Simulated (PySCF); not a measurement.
# Solver options tried on FrB

Do solver options change the result for FrB, or only the number of cycles?

Computed with PySCF 2.14.0. Level: each script names its method and basis.

8 further runs of the same task are left out: 8 that didn't finish.

## (1) Starting geometry

FrB: 2 atoms, charge 0, spin multiplicity 1.

Bond lengths: Fr1–B2 3.020 Å.

## (2) Base script

Contents of input.py:

```python
from pyscf import gto, scf

mol = gto.M(
    atom='Fr 0 0 0; B 0 0 3.02',
    basis='crenbl',
    ecp={'Fr': 'crenbl', 'B': 'crenbl'},
    charge=0,
    spin=0,
    verbose=4,
)
mf = scf.RHF(mol)
mf.kernel()
mf.dip_moment()
print('orbital energies (hartree):', mf.mo_energy[..., max(0, mol.nelec[1]-3):mol.nelec[0]+3].round(4))
```

On the command line:

```console
> OMP_NUM_THREADS=1 python input.py
```

Its log is not repeated here.

Base result: E(SCF) = -21.427359 Eh, 11 cycles, μ = 7.56 D.

The bond length is a typed value, not an optimised one.

## (3) Second-order solver on

Edit 1 changes second-order solver: off → on.

Changes to input.py since step 2:

```diff
@@ -11,2 +11,3 @@
 mf = scf.RHF(mol)
+mf = mf.newton()
 mf.kernel()
```

On the command line:

```console
> OMP_NUM_THREADS=1 python input.py
```

Log:

```text
PySCF version 2.14.0

[INPUT] verbose = 4
[INPUT] num. atoms = 2
[INPUT] num. electrons = 12
[INPUT] charge = 0
[INPUT] spin (= nelec alpha-beta = 2S) = 0
[INPUT] symmetry False subgroup None
[INPUT] Mole.unit = angstrom
[INPUT] Symbol           X                Y                Z      unit          X                Y                Z       unit  Magmom
[INPUT]  1 Fr     0.000000000000   0.000000000000   0.000000000000 AA    0.000000000000   0.000000000000   0.000000000000 Bohr   0.0
[INPUT]  2 B      0.000000000000   0.000000000000   3.020000000000 AA    0.000000000000   0.000000000000   5.706972896186 Bohr   0.0

nuclear repulsion = 4.73105453471523
number of shells = 22
number of NR pGTOs = 56
number of NR cGTOs = 56
basis = crenbl
ecp = {'Fr': 'crenbl', 'B': 'crenbl'}

******** <class 'pyscf.soscf.newton_ah.SecondOrderRHF'> ********
method = SecondOrderRHF
initial guess = minao
damping factor = 0
level_shift factor = 0
DIIS = <class 'pyscf.scf.diis.CDIIS'>
diis_start_cycle = 1
diis_space = 8
diis_damp = 0
SCF conv_tol = 1e-09
SCF conv_tol_grad = None
SCF max_cycles = 50
direct_scf = True
direct_scf_tol = 1e-13
******** <class 'pyscf.scf.hf.RHF'> Newton solver flags ********
SCF tol = 1e-09
conv_tol_grad = None
max. SCF cycles = 50
direct_scf = True
direct_scf_tol = 1e-13
max_cycle_inner = 12
max_stepsize = 0.05
ah_start_tol = 1e+09
ah_level_shift = 0
ah_conv_tol = 1e-12
ah_lindep = 1e-14
ah_start_cycle = 1
ah_max_cycle = 40
ah_grad_trust_region = 2.5
kf_interval = 4
kf_trust_region = 5
canonicalization = True
Set conv_tol_grad to 3.16228e-05
Initial guess from minao.
Initial guess E= -21.2459473426304  |g|= 0.591376
macro= 0  E= -21.4085811541284  delta_E= -0.162634  |g|= 0.417544  3 KF 16 JK
macro= 1  E= -21.4273259534759  delta_E= -0.0187448  |g|= 0.0233149  3 KF 9 JK
macro= 2  E= -21.4273587362082  delta_E= -3.27827e-05  |g|= 0.000453243  2 KF 9 JK
macro= 3  E= -21.427358736212  delta_E= -3.87246e-12  |g|= 1.08986e-05  1 KF 2 JK
Canonicalize SCF orbitals
macro X = 4  E=-21.427358736212  |g|= 1.08986e-05  total 10 KF 41 JK
converged SCF energy = -21.427358736212
Dipole moment(X, Y, Z, Debye):  0.00000, -0.00000, -7.55738
orbital energies (hartree): [-0.6153 -0.4214 -0.1481  0.0141  0.0315  0.0315]
```

Run time: 1.5 s. Hardware: 1 thread of Arm Neoverse N1, shared host.

This run: E(SCF) = -21.427359 Eh (no change), 4 macro-iterations, μ = 7.56 D.

## (4) DIIS space 2

Edit 2 changes DIIS space: default → 2.

Changes to input.py since step 2:

```diff
@@ -11,2 +11,3 @@
 mf = scf.RHF(mol)
+mf.diis_space = 2
 mf.kernel()
```

On the command line:

```console
> OMP_NUM_THREADS=1 python input.py
```

Log (excerpt; [...] marks lines left out):

```text
[lines on the frontier levels of each cycle are left out]
[... 20 set-up lines left out, the same as in an earlier log ...]
******** <class 'pyscf.scf.hf.RHF'> ********
method = RHF
[... 5 set-up lines left out, the same as in an earlier log ...]
diis_space = 2
[... 6 set-up lines left out, the same as in an earlier log ...]
Set gradient conv threshold to 3.16228e-05
[... 1 set-up line left out, the same as in an earlier log ...]
init E= -12.20950872001
cycle= 1 E= -21.2459473426304  delta_E= -9.04  |g|= 0.591  |ddm|= 47.3
cycle= 2 E= -21.359101739276  delta_E= -0.113  |g|= 0.364  |ddm|=  7.4
cycle= 3 E= -21.4210453379718  delta_E= -0.0619  |g|= 0.0567  |ddm|= 1.68
cycle= 4 E= -21.4251652250088  delta_E= -0.00412  |g|= 0.0345  |ddm|= 0.871
cycle= 5 E= -21.4264233246411  delta_E= -0.00126  |g|= 0.0156  |ddm|= 0.338
cycle= 6 E= -21.4270180425831  delta_E= -0.000595  |g|= 0.011  |ddm|= 0.293
cycle= 7 E= -21.4272169573631  delta_E= -0.000199  |g|= 0.00534  |ddm|= 0.125
cycle= 8 E= -21.4273010074321  delta_E= -8.41e-05  |g|= 0.00395  |ddm|= 0.0934
cycle= 9 E= -21.4273298802034  delta_E= -2.89e-05  |g|= 0.00226  |ddm|= 0.0399
cycle= 10 E= -21.4273483203201  delta_E= -1.84e-05  |g|= 0.00158  |ddm|= 0.0444
cycle= 11 E= -21.4273554105526  delta_E= -7.09e-06  |g|= 0.000776  |ddm|= 0.026
cycle= 12 E= -21.4273573914855  delta_E= -1.98e-06  |g|= 0.000565  |ddm|= 0.0139
cycle= 13 E= -21.427357990414  delta_E= -5.99e-07  |g|= 0.00035  |ddm|= 0.00523
cycle= 14 E= -21.4273584627944  delta_E= -4.72e-07  |g|= 0.000243  |ddm|= 0.00694
cycle= 15 E= -21.427358674777  delta_E= -2.12e-07  |g|= 0.000109  |ddm|= 0.00519
cycle= 16 E= -21.4273587119781  delta_E= -3.72e-08  |g|= 7.81e-05  |ddm|= 0.00195
cycle= 17 E= -21.4273587217353  delta_E= -9.76e-09  |g|= 4.9e-05  |ddm|= 0.000607
cycle= 18 E= -21.4273587307443  delta_E= -9.01e-09  |g|= 3.41e-05  |ddm|= 0.000931
cycle= 19 E= -21.4273587355697  delta_E= -4.83e-09  |g|= 1.36e-05  |ddm|= 0.000886
cycle= 20 E= -21.4273587360682  delta_E= -4.99e-10  |g|= 9.56e-06  |ddm|= 0.000226
Extra cycle  E= -21.4273587362451  delta_E= -1.77e-10  |g|= 5.22e-06  |ddm|= 9.88e-05
converged SCF energy = -21.4273587362451
Dipole moment(X, Y, Z, Debye):  0.00000,  0.00000, -7.55729
orbital energies (hartree): [-0.6153 -0.4214 -0.1481  0.0141  0.0315  0.0315]
```

Run time: 1.2 s. Hardware: 1 thread of Arm Neoverse N1, shared host.

Outcome: E(SCF) = -21.427359 Eh (no change), 20 cycles, μ = 7.56 D.

## (5) Damping 0.95

Edit 3 changes damping: none → 0.95.

Changes to input.py since step 2:

```diff
@@ -11,2 +11,4 @@
 mf = scf.RHF(mol)
+mf.damp = 0.95
+mf.diis_start_cycle = 8
 mf.kernel()
```

On the command line:

```console
> OMP_NUM_THREADS=1 python input.py
```

Log (excerpt; [...] marks lines left out):

```text
[lines on the frontier levels of each cycle are left out]
[... 23 set-up lines left out, the same as in an earlier log ...]
damping factor = 0.95
[... 2 set-up lines left out, the same as in an earlier log ...]
diis_start_cycle = 8
[... 9 set-up lines left out, the same as in an earlier log ...]
init E= -12.20950872001
cycle= 1 E= -21.2459473426304  delta_E= -9.04  |g|= 0.591  |ddm|= 47.3
cycle= 2 E= -21.2712531583316  delta_E= -0.0253  |g|= 0.56  |ddm|= 0.379
cycle= 3 E= -21.2960647344873  delta_E= -0.0248  |g|= 0.528  |ddm|= 0.377
cycle= 4 E= -21.3188198057274  delta_E= -0.0228  |g|= 0.497  |ddm|= 0.369
cycle= 5 E= -21.3383634433985  delta_E= -0.0195  |g|= 0.467  |ddm|= 0.354
cycle= 6 E= -21.354299949362  delta_E= -0.0159  |g|= 0.439  |ddm|= 0.332
cycle= 7 E= -21.3668752033404  delta_E= -0.0126  |g|= 0.413  |ddm|= 0.306
cycle= 8 E= -21.412416591322  delta_E= -0.0455  |g|= 0.15  |ddm|= 4.97
cycle= 9 E= -21.4224752252628  delta_E= -0.0101  |g|= 0.0581  |ddm|= 1.04
cycle= 10 E= -21.4257150756614  delta_E= -0.00324  |g|= 0.028  |ddm|= 0.502
cycle= 11 E= -21.4269958641331  delta_E= -0.00128  |g|= 0.0097  |ddm|= 0.425
cycle= 12 E= -21.4273234741079  delta_E= -0.000328  |g|= 0.00266  |ddm|= 0.288
cycle= 13 E= -21.4273549509192  delta_E= -3.15e-05  |g|= 0.000885  |ddm|= 0.0737
cycle= 14 E= -21.4273586675256  delta_E= -3.72e-06  |g|= 0.000199  |ddm|= 0.0308
cycle= 15 E= -21.4273587334107  delta_E= -6.59e-08  |g|= 3.07e-05  |ddm|= 0.00269
cycle= 16 E= -21.427358736293  delta_E= -2.88e-09  |g|= 6.92e-06  |ddm|= 0.00135
cycle= 17 E= -21.4273587363966  delta_E= -1.04e-10  |g|= 2.16e-06  |ddm|= 0.000166
Extra cycle  E= -21.4273587364048  delta_E= -8.19e-12  |g|= 9.62e-07  |ddm|= 2.05e-05
converged SCF energy = -21.4273587364048
Dipole moment(X, Y, Z, Debye):  0.00000,  0.00000, -7.55761
orbital energies (hartree): [-0.6153 -0.4214 -0.1481  0.0141  0.0315  0.0315]
```

It took 1.2 s on 1 thread of Arm Neoverse N1, shared host.

This run: E(SCF) = -21.427359 Eh (no change), 17 cycles, μ = 7.56 D.

The script also starts DIIS later, which adds to the count of cycles.

## (6) DIIS space off

Edit 4 changes DIIS space: default → off.

Changes to input.py since step 2:

```diff
@@ -11,2 +11,3 @@
 mf = scf.RHF(mol)
+mf.diis = False
 mf.kernel()
```

On the command line:

```console
> OMP_NUM_THREADS=1 python input.py
```

Log (excerpt; [...] marks lines left out):

```text
[lines on the frontier levels of each cycle are left out]
[... 25 set-up lines left out, the same as in an earlier log ...]
DIIS disabled
[... 7 set-up lines left out, the same as in an earlier log ...]
init E= -12.20950872001
cycle= 1 E= -21.2459473426304  delta_E= -9.04  |g|= 0.591  |ddm|= 47.3
cycle= 2 E= -21.359101739276  delta_E= -0.113  |g|= 0.364  |ddm|=  7.4
cycle= 3 E= -21.3975906378002  delta_E= -0.0385  |g|= 0.203  |ddm|= 2.49
cycle= 4 E= -21.4183892697345  delta_E= -0.0208  |g|= 0.138  |ddm|= 1.69
cycle= 5 E= -21.4248240837767  delta_E= -0.00643  |g|= 0.0613  |ddm|= 0.672
cycle= 6 E= -21.4266579907486  delta_E= -0.00183  |g|= 0.0357  |ddm|= 0.486
cycle= 7 E= -21.4271469167895  delta_E= -0.000489  |g|= 0.0142  |ddm|= 0.155
cycle= 8 E= -21.427284461101  delta_E= -0.000138  |g|= 0.00848  |ddm|= 0.131
cycle= 9 E= -21.4273290118794  delta_E= -4.46e-05  |g|= 0.00334  |ddm|= 0.0431
cycle= 10 E= -21.4273456598507  delta_E= -1.66e-05  |g|= 0.00231  |ddm|= 0.0415
cycle= 11 E= -21.427352689236  delta_E= -7.03e-06  |g|= 0.00109  |ddm|= 0.0188
cycle= 12 E= -21.427355866677  delta_E= -3.18e-06  |g|= 0.000822  |ddm|= 0.0163
cycle= 13 E= -21.4273573584  delta_E= -1.49e-06  |g|= 0.000482  |ddm|= 0.00944
cycle= 14 E= -21.4273580708288  delta_E= -7.12e-07  |g|= 0.000356  |ddm|= 0.00727
cycle= 15 E= -21.4273584140472  delta_E= -3.43e-07  |g|= 0.000232  |ddm|= 0.00471
cycle= 16 E= -21.4273585800521  delta_E= -1.66e-07  |g|= 0.000166  |ddm|= 0.00343
cycle= 17 E= -21.4273586605128  delta_E= -8.05e-08  |g|= 0.000113  |ddm|= 0.00232
cycle= 18 E= -21.4273586995524  delta_E= -3.9e-08  |g|= 7.97e-05  |ddm|= 0.00165
cycle= 19 E= -21.4273587185058  delta_E= -1.9e-08  |g|= 5.5e-05  |ddm|= 0.00113
cycle= 20 E= -21.4273587277107  delta_E= -9.2e-09  |g|= 3.85e-05  |ddm|= 0.000796
cycle= 21 E= -21.4273587321818  delta_E= -4.47e-09  |g|= 2.67e-05  |ddm|= 0.000553
cycle= 22 E= -21.4273587343542  delta_E= -2.17e-09  |g|= 1.87e-05  |ddm|= 0.000386
cycle= 23 E= -21.4273587354097  delta_E= -1.06e-09  |g|= 1.3e-05  |ddm|= 0.000269
cycle= 24 E= -21.4273587359225  delta_E= -5.13e-10  |g|= 9.05e-06  |ddm|= 0.000188
Extra cycle  E= -21.4273587361716  delta_E= -2.49e-10  |g|= 6.31e-06  |ddm|= 0.000131
converged SCF energy = -21.4273587361716
Dipole moment(X, Y, Z, Debye):  0.00000,  0.00000, -7.55726
orbital energies (hartree): [-0.6153 -0.4214 -0.1481  0.0141  0.0315  0.0315]
```

Wall time 1.3 s (1 thread of Arm Neoverse N1, shared host).

This run: E(SCF) = -21.427359 Eh (no change), 24 cycles, μ = 7.56 D.

## (7) All runs together

| run | E(SCF) (hartree) | from base (eV) | cycles | gap (eV) | SCF dipole (D) |
| --- | --- | --- | --- | --- | --- |
| base | -21.427359 | 0 | 11 | 4.41 | 7.56 |
| second-order solver on | -21.427359 | 0.0000 | 4 macro | 4.41 | 7.56 |
| DIIS space 2 | -21.427359 | 0.0000 | 20 | 4.41 | 7.56 |
| damping 0.95 | -21.427359 | 0.0000 | 17 | 4.41 | 7.56 |
| DIIS space off | -21.427359 | 0.0000 | 24 | 4.41 | 7.56 |

Wall time on 1 thread of Arm Neoverse N1, shared host, start-up included: base 1.1 s; second-order solver on 1.5 s; DIIS space 2 1.2 s; damping 0.95 1.2 s; DIIS space off 1.3 s.

Distance from each run's final energy (log10 hartree) by cycle:

| run | cycle 1 | cycle 2 | cycle 3 | cycle 5 | cycle 8 | cycle 12 |
| --- | --- | --- | --- | --- | --- | --- |
| base | -0.7 | -1.2 | -2.2 | -3.2 | -6.4 | done |
| second-order solver on | -1.7 | -4.5 | < -11 | done | done | done |
| DIIS space 2 | -0.7 | -1.2 | -2.2 | -3.0 | -4.2 | -5.9 |
| damping 0.95 | -0.7 | -0.8 | -0.9 | -1.1 | -1.8 | -4.5 |
| DIIS space off | -0.7 | -1.2 | -1.5 | -2.6 | -4.1 | -5.5 |

With second-order solver on or DIIS space 2 or damping 0.95 or DIIS space off the SCF ends at the base energy. The base needs 11 cycles and the run with DIIS space off needs 24.
